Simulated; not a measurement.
# doublet [SnH4]+: levels of theory compared

Wanted: a comparison of 6 runs (U-wB97M-V/STO-3G, UB3LYP/STO-3G, UPBE0/STO-3G, UMP2/STO-3G, UCCSDT(Q)/STO-3G, UCCSDT/STO-3G) of doublet [SnH4]+. 

Program for the calculation: unnamed code.

32 further runs of the same task are left out: 3 that didn't finish, 29 set aside as unsound or not needed.

**1. Starting point**

The species is [SnH4]+ (5 atoms), meant as a doublet with charge +1. As SMILES of the parent species, `[SnH4]`. Geometry: relaxed at PBE0-D4/def2-TZVP. That shape belongs to the parent species and isn't relaxed for this state.

Bond lengths: Sn1–H2 1.704 Å, Sn1–H3 1.704 Å, Sn1–H4 1.704 Å, Sn1–H5 1.704 Å. Angles: H2–Sn1–H3 109.5°, H2–Sn1–H4 109.5°, H2–Sn1–H5 109.5°, H3–Sn1–H4 109.5°, H3–Sn1–H5 109.5°, H4–Sn1–H5 109.5°.

**2. A single-point energy at U-wB97M-V/STO-3G (run 1)**

input.yaml reads:

```yaml
basis:
  gaussian:
    orbitals: STO-3G
crystal:
  periodic: [false, false, false]
  atoms:
    - symbol: Sn
      position_ang: [0.000030, 0.000010, 0.000040]
    - symbol: H
      position_ang: [0.823920, -0.853480, 1.222940]
    - symbol: H
      position_ang: [-1.563610, 0.403420, 0.543140]
    - symbol: H
      position_ang: [-0.116810, -0.974610, -1.392490]
    - symbol: H
      position_ang: [0.856470, 1.424640, -0.373640]
total_charge: 1
magnetization:
  spin_polarized: true
  initial_magnetization: 1
accuracy: high
hamiltonian:
  xc: {name: wB97M-V}
```

The run is started by

```
$ dft run input.yaml --threads 1 --pin off --max-ram 3480MiB --events-out events.jsonl --progress --plain --runs-dir runs
```

The log of the run:

```text
Warning: RAYON_NUM_THREADS=1 ignored (pool sized by the plan → 1); use --threads N
Functional definition: wB97M-V
  name "wB97M-V"
  parameter omega = 0.3/bohr
  parameter cx = 0.15
  parameter cx01 = 1.007
  parameter cx10 = 0.259
  parameter css00 = 0.443
  parameter css04 = -1.437
  parameter css10 = -4.535
  parameter css20 = -3.390
  parameter css43 = 4.278
  parameter cos00 = 1.000
  parameter cos10 = 1.358
  parameter cos20 = 2.924
  parameter cos21 = -8.812
  parameter cos60 = -1.390
  parameter cos61 = 9.142
  parameter b = 6.0
  parameter c = 0.01
  gx(w, u) = 1 - cx + cx01*u + cx10*w
  gss(w, u) = css00 + css04*u^4 + css10*w + css20*w^2 + css43*w^4*u^3
  gos(w, u) = cos00 + cos10*w + (cos20 + cos21*u)*w^2 + (cos60 + cos61*u)*w^6
  exchange = spin_sum(e_x_unif_sr(omega)*gx(b97_w, b97_u_x)) + cx*exact_x_sr(omega) + exact_x_lr(omega)
  correlation = spin_sum(e_c_pw_mod_same_spin*gss(b97_w, b97_u_same))
      + integral(e_c_pw_mod_opposite_spin*gos(b97_w_opposite, b97_u_opposite)) + vv10(b, c)
543 factors; integrals over basis functions are off by at most 4.9e-9 eV
124 factors; integrals over basis functions are off by at most 1.1e-9 eV
mean field evaluation 1: about -162381.7583 eV, gradient 6.0e0 eV
mean field evaluation 2: about -162382.1994 eV, gradient 1.5e0 eV
mean field evaluation 4: about -162382.2422 eV, gradient 2.9e-1 eV
mean field evaluation 8: about -162382.2535 eV, gradient 2.9e-1 eV
mean field evaluation 16: about -162382.2468 eV, gradient 2.1e-8 eV
mean field -162382.24680267 eV, -5967.4375033582 hartree, gradient 1.2e-8 eV, S^2 0.758433; 2 other end points of the search recorded, 0 dependent functions left out
reference -162382.24680515 eV, -5967.4375034493 hartree; 27, 26 occupied and 4, 5 virtual orbitals, 543 factors
Total energy: -162382.24680515 eV, -5967.4375034493 hartree
```

Wall time 26 s (1 thread of Arm Neoverse V2, shared host); peak memory 0.51 GiB.

**3. A single-point energy at UB3LYP/STO-3G (run 2)**

molecule.yaml reads:

```yaml
crystal:
  periodic: [false, false, false]
  atoms:
    - {symbol: Sn, position_ang: [0.000030, 0.000010, 0.000040]}
    - {symbol: H, position_ang: [0.823920, -0.853480, 1.222940]}
    - {symbol: H, position_ang: [-1.563610, 0.403420, 0.543140]}
    - {symbol: H, position_ang: [-0.116810, -0.974610, -1.392490]}
    - {symbol: H, position_ang: [0.856470, 1.424640, -0.373640]}
basis:
  gaussian:
    orbitals: STO-3G
accuracy: high
magnetization:
  spin_polarized: true
  initial_magnetization: 1
total_charge: 1
hamiltonian:
  xc: {name: B3LYP}
```

The run is started by

```
$ dft run molecule.yaml --threads 1 --pin off --max-ram 3480MiB --events-out events.jsonl --progress --plain --runs-dir runs
```

The log of the run:

```text
Warning: RAYON_NUM_THREADS=1 ignored (pool sized by the plan → 1); use --threads N
Functional definition: B3LYP
  name "B3LYP"
  parameter a0 = 0.2
  parameter ax = 0.72
  parameter ac = 0.81
  exchange = (1 - a0 - ax)*slater_x + ax*b88_x + a0*exact_x
  correlation = (1 - ac)*vwn_rpa_c + ac*lyp_c
543 factors; integrals over basis functions are off by at most 4.9e-9 eV
mean field evaluation 1: about -162379.0991 eV, gradient 8.0e0 eV
mean field evaluation 2: about -162378.4368 eV, gradient 1.1e1 eV
mean field evaluation 4: about -162379.9755 eV, gradient 1.0e0 eV
mean field evaluation 8: about -162380.0034 eV, gradient 4.2e-1 eV
mean field evaluation 16: about -162379.9426 eV, gradient 3.7e-4 eV
mean field evaluation 32: about -162379.8539 eV, gradient 2.0e0 eV
mean field -162379.94255446 eV, -5967.3528237982 hartree, gradient 2.6e-8 eV, S^2 0.757521; 4 other end points of the search recorded, 0 dependent functions left out
reference -162379.94258052 eV, -5967.3528247560 hartree; 27, 26 occupied and 4, 5 virtual orbitals, 543 factors
Total energy: -162379.94258052 eV, -5967.3528247560 hartree
```

It took 6.9 s on 1 thread of Arm Neoverse V2, shared host; peak memory 0.15 GiB.

Runs 3 to 5 aren't shown in full; the table further down has their settings and results.

**4. A single-point energy at UCCSDT/STO-3G (run 6)**

in.yaml reads:

```yaml
crystal:
  periodic: [false, false, false]
  atoms:
    - symbol: Sn
      position_ang: [0.000030, 0.000010, 0.000040]
    - symbol: H
      position_ang: [0.823920, -0.853480, 1.222940]
    - symbol: H
      position_ang: [-1.563610, 0.403420, 0.543140]
    - symbol: H
      position_ang: [-0.116810, -0.974610, -1.392490]
    - symbol: H
      position_ang: [0.856470, 1.424640, -0.373640]
basis:
  gaussian: {orbitals: STO-3G}
total_charge: 1
magnetization: {spin_polarized: true, initial_magnetization: 1}
correlation: {method: ccsdt, frozen_orbitals: {H: 0, Sn: 18}}
accuracy: high
scf: {omitted_lower_state_checks: [cluster_reference, increment]}
```

The run is started by

```
$ dft run in.yaml --threads 1 --pin off --max-ram 3480MiB --events-out events.jsonl --progress --plain --runs-dir runs
```

The log of the run:

```text
Warning: RAYON_NUM_THREADS=1 ignored (pool sized by the plan → 1); use --threads N
[... 15 lines left out ...]
18 core orbitals not correlated: weight in the atoms' cores, before any rotation towards them, 1.000 or more for the frozen orbitals, at most 0.000 for the correlated occupied ones
[... 53 lines left out ...]
Total energy: -162324.83390966 eV, -5965.3276184556 hartree
Checks for a lower state left out: cluster_reference, increment
```

Run time: 3.3 s. Hardware: 1 thread of Arm Neoverse V2, shared host; peak memory 0.1 GiB.

**5. The series**

| run | level | frozen core orbitals | energy (Eh) | ⟨S²⟩ | wall time |
| --- | --- | --- | --- | --- | --- |
| 1 | U-wB97M-V/STO-3G | – | -5967.437503 | 0.758 | 26 s |
| 2 | UB3LYP/STO-3G | – | -5967.352825 | 0.758 | 6.9 s |
| 3 | UPBE0/STO-3G | – | -5967.060536 | 0.758 | 3.6 s |
| 4 | UMP2/STO-3G | 18 | -5965.302142 | 0.763 | 1.6 s |
| 5 | UCCSDT(Q)/STO-3G | 18 | -5965.327649 | 0.763 | 3.9 s |
| 6 | UCCSDT/STO-3G | 18 | -5965.327618 | 0.763 | 3.3 s |

**6. Outcome**

| quantity | value |
| --- | --- |
| run 6: total energy | -5965.32762 Eh |
| run 6: correlation energy (18 core orbitals frozen) | -64.3 mEh |
| run 6: ⟨S²⟩ of the reference determinant | 0.763 |
| run 6: T1 diagnostic | 0.026 |

Totals of different functionals can't be ranked against each other. In runs 1, 2, 3, 4, 5, 6 the basis is minimal, so the values are rough. In runs 1, 2, 3, 4, 5, 6 relativity is left out where basis or elements ask for it. All runs together took 45 s, the longest 26 s.
